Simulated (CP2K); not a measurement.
# LiBr (SMILES [Li][Br]): PM6

Aim: the energy change on altering one bond length of LiBr at PM6, from 2 runs. 

The calculation is run with CP2K 2026.2.

1 further run of the same task is left out (set aside as unsound or not needed).

## 1. The structure to begin with

The species is LiBr (2 atoms), meant as a singlet with charge 0. As SMILES, `[Li][Br]`. The shape is that of a PBE0-D4/def2-TZVP optimisation.

Bond lengths: Li1–Br2 2.172 Å.

## 2. The energy at PM6

File molecule.xyz:

```xyz
2

Li    -0.910300     0.277700    -0.476100
Br     0.939700    -0.337900     0.480100
```

File calc.inp:

```
&GLOBAL
  PROJECT calc
  RUN_TYPE ENERGY
  PRINT_LEVEL MEDIUM
&END GLOBAL
&FORCE_EVAL
  METHOD QS
  &DFT
    &QS
      METHOD PM6
      EPS_DEFAULT 1.0E-10
      &SE
        &COULOMB
          CUTOFF [angstrom] 50
          RC_RANGE [angstrom] 0
        &END COULOMB
        &EXCHANGE
          CUTOFF [angstrom] 50
          RC_RANGE [angstrom] 0
        &END EXCHANGE
      &END SE
    &END QS
    &POISSON
      PERIODIC NONE
      POISSON_SOLVER ANALYTIC
    &END POISSON
    &SCF
      SCF_GUESS ATOMIC
      EPS_SCF 1.0E-06
      MAX_SCF 80
      ADDED_MOS 2
      &DIAGONALIZATION
        ALGORITHM STANDARD
      &END DIAGONALIZATION
      &MIXING
        METHOD DIRECT_P_MIXING
        ALPHA 0.4
      &END MIXING
    &END SCF
    &PRINT
      &MOMENTS
        PERIODIC F
        REFERENCE COM
        MAX_MOMENT 1
      &END MOMENTS
      &MO ON
        ENERGIES T
        OCCUPATION_NUMBERS T
        NDIGITS 6
        &EACH
          QS_SCF 0
        &END EACH
        ADD_LAST NUMERIC
      &END MO
      &HIRSHFELD OFF
      &END HIRSHFELD
    &END PRINT
  &END DFT
  &SUBSYS
    &CELL
      ABC 11.8 10.6 11
      PERIODIC NONE
    &END CELL
    &TOPOLOGY
      COORD_FILE_NAME molecule.xyz
      COORD_FILE_FORMAT XYZ
      &CENTER_COORDINATES
      &END CENTER_COORDINATES
    &END TOPOLOGY
  &END SUBSYS
&END FORCE_EVAL
```

The run is started by

```
OMP_NUM_THREADS=1 cp2k.psmp -i calc.inp > calc.out 2>&1
```

Output:

```text
CP2K| version string:                                       CP2K version 2026.2
[...]
 GLOBAL| Method name                                                        CP2K
[...]
 GLOBAL| Run type                                                         ENERGY
[...]
                             - Atoms:                                          2
[...]
                             - Spherical basis functions:                     13
[...]
 Number of electrons:                                                          8
[...]
     1 P_Mix/Diag. 0.40E+00    0.0     0.24932735        -7.9169752702 -7.92E+00
[...]
    16 DIIS/Diag.  0.13E-06    0.0     0.00000016        -8.6783500532 -4.71E-12
  *** SCF run converged in    16 steps ***
  Core-core repulsion energy [eV]:                             38.82716071355260
  Core Hamiltonian energy [eV]:                              -386.40697698756389
  Two-electron integral energy [eV]:                          222.85980347180444
  Electronic energy [eV]:                                    -274.97707525166169
  Total energy [eV]:                                         -236.14991453810910
  Atomic reference energy [eV]:                               234.49599016735874
  Heat of formation [kcal/mol]:                               -38.14040508388912
[...]
 SE_DIPOLE| Moment [Debye]          6.79026301      -2.25950590       3.50964837
 SE_DIPOLE| Derivative [a.u.]       0.00000000       0.00000000       0.00000000
 ENERGY| Total FORCE_EVAL ( QS ) energy [hartree]             -8.678350053160242
[...]
```

Run time: 0.26 s. Hardware: 1 thread of Arm Neoverse V1, shared host.

## 3. The distorted shape

File molecule.xyz:

```xyz
2

Li    -1.835319     0.585506    -0.954210
Br     0.939700    -0.337900     0.480100
```

calc.inp, as its differences from that of step 2:

```diff
@@ -26,2 +26,3 @@
     &END POISSON
+    ! self-consistent field
     &SCF
@@ -39,2 +40,3 @@
     &END SCF
+    ! extra output
     &PRINT
@@ -60,3 +62,3 @@
     &CELL
-      ABC 11.8 10.6 11
+      ABC 12.8 10.9 11.4
       PERIODIC NONE
```

The run is started by

```
OMP_NUM_THREADS=1 cp2k.psmp -i calc.inp > calc.out 2>&1
```

Output:

```text
CP2K| version string:                                       CP2K version 2026.2
[...]
 GLOBAL| Method name                                                        CP2K
[...]
 GLOBAL| Run type                                                         ENERGY
[...]
                             - Atoms:                                          2
[...]
                             - Spherical basis functions:                     13
[...]
 Number of electrons:                                                          8
[...]
     1 P_Mix/Diag. 0.40E+00    0.0     0.24999514        -7.9670163652 -7.97E+00
[...]
    13 DIIS/Diag.  0.10E-06    0.0     0.00000012        -8.6277860165 -6.54E-13
  *** SCF run converged in    13 steps ***
  Core-core repulsion energy [eV]:                             27.83459878229474
  Core Hamiltonian energy [eV]:                              -390.16229469572397
  Two-electron integral energy [eV]:                          255.10739757074219
  Electronic energy [eV]:                                    -262.60859591035290
  Total energy [eV]:                                         -234.77399712805817
  Atomic reference energy [eV]:                               234.49599016735874
  Heat of formation [kcal/mol]:                                -6.41099332275209
[...]
 SE_DIPOLE| Moment [Debye]         12.06770697      -4.01560963       6.23737452
 SE_DIPOLE| Derivative [a.u.]       0.00000000       0.00000000       0.00000000
 ENERGY| Total FORCE_EVAL ( QS ) energy [hartree]             -8.627786016531161
[...]
```

Wall time 0.26 s (1 thread of Arm Neoverse V1, shared host).

## 4. Outcome

At PM6:

```
                                                           quantity           value
                                          first shape: total energy     -8.67835 Eh
                                         first shape: dipole moment          7.97 D
                                           first shape: HOMO energy        -9.20 eV
                                           first shape: LUMO energy         2.11 eV
                                         first shape: HOMO–LUMO gap        11.31 eV
                                     first shape: heat of formation  -38.1 kcal/mol
                                      distorted shape: total energy     -8.62779 Eh
                                     distorted shape: dipole moment         14.17 D
                                       distorted shape: HOMO energy        -7.77 eV
                                       distorted shape: LUMO energy        -0.28 eV
                                     distorted shape: HOMO–LUMO gap         7.49 eV
                                 distorted shape: heat of formation   -6.4 kcal/mol
energy change with the Li1–Br2 bond stretched from 2.172 to 3.257 Å        1.376 eV
```

With the Li1–Br2 bond stretched from 2.172 to 3.257 Å the energy rises by 1.38 eV (133 kJ/mol). The first shape isn't relaxed at this level, so the change isn't measured from a minimum.
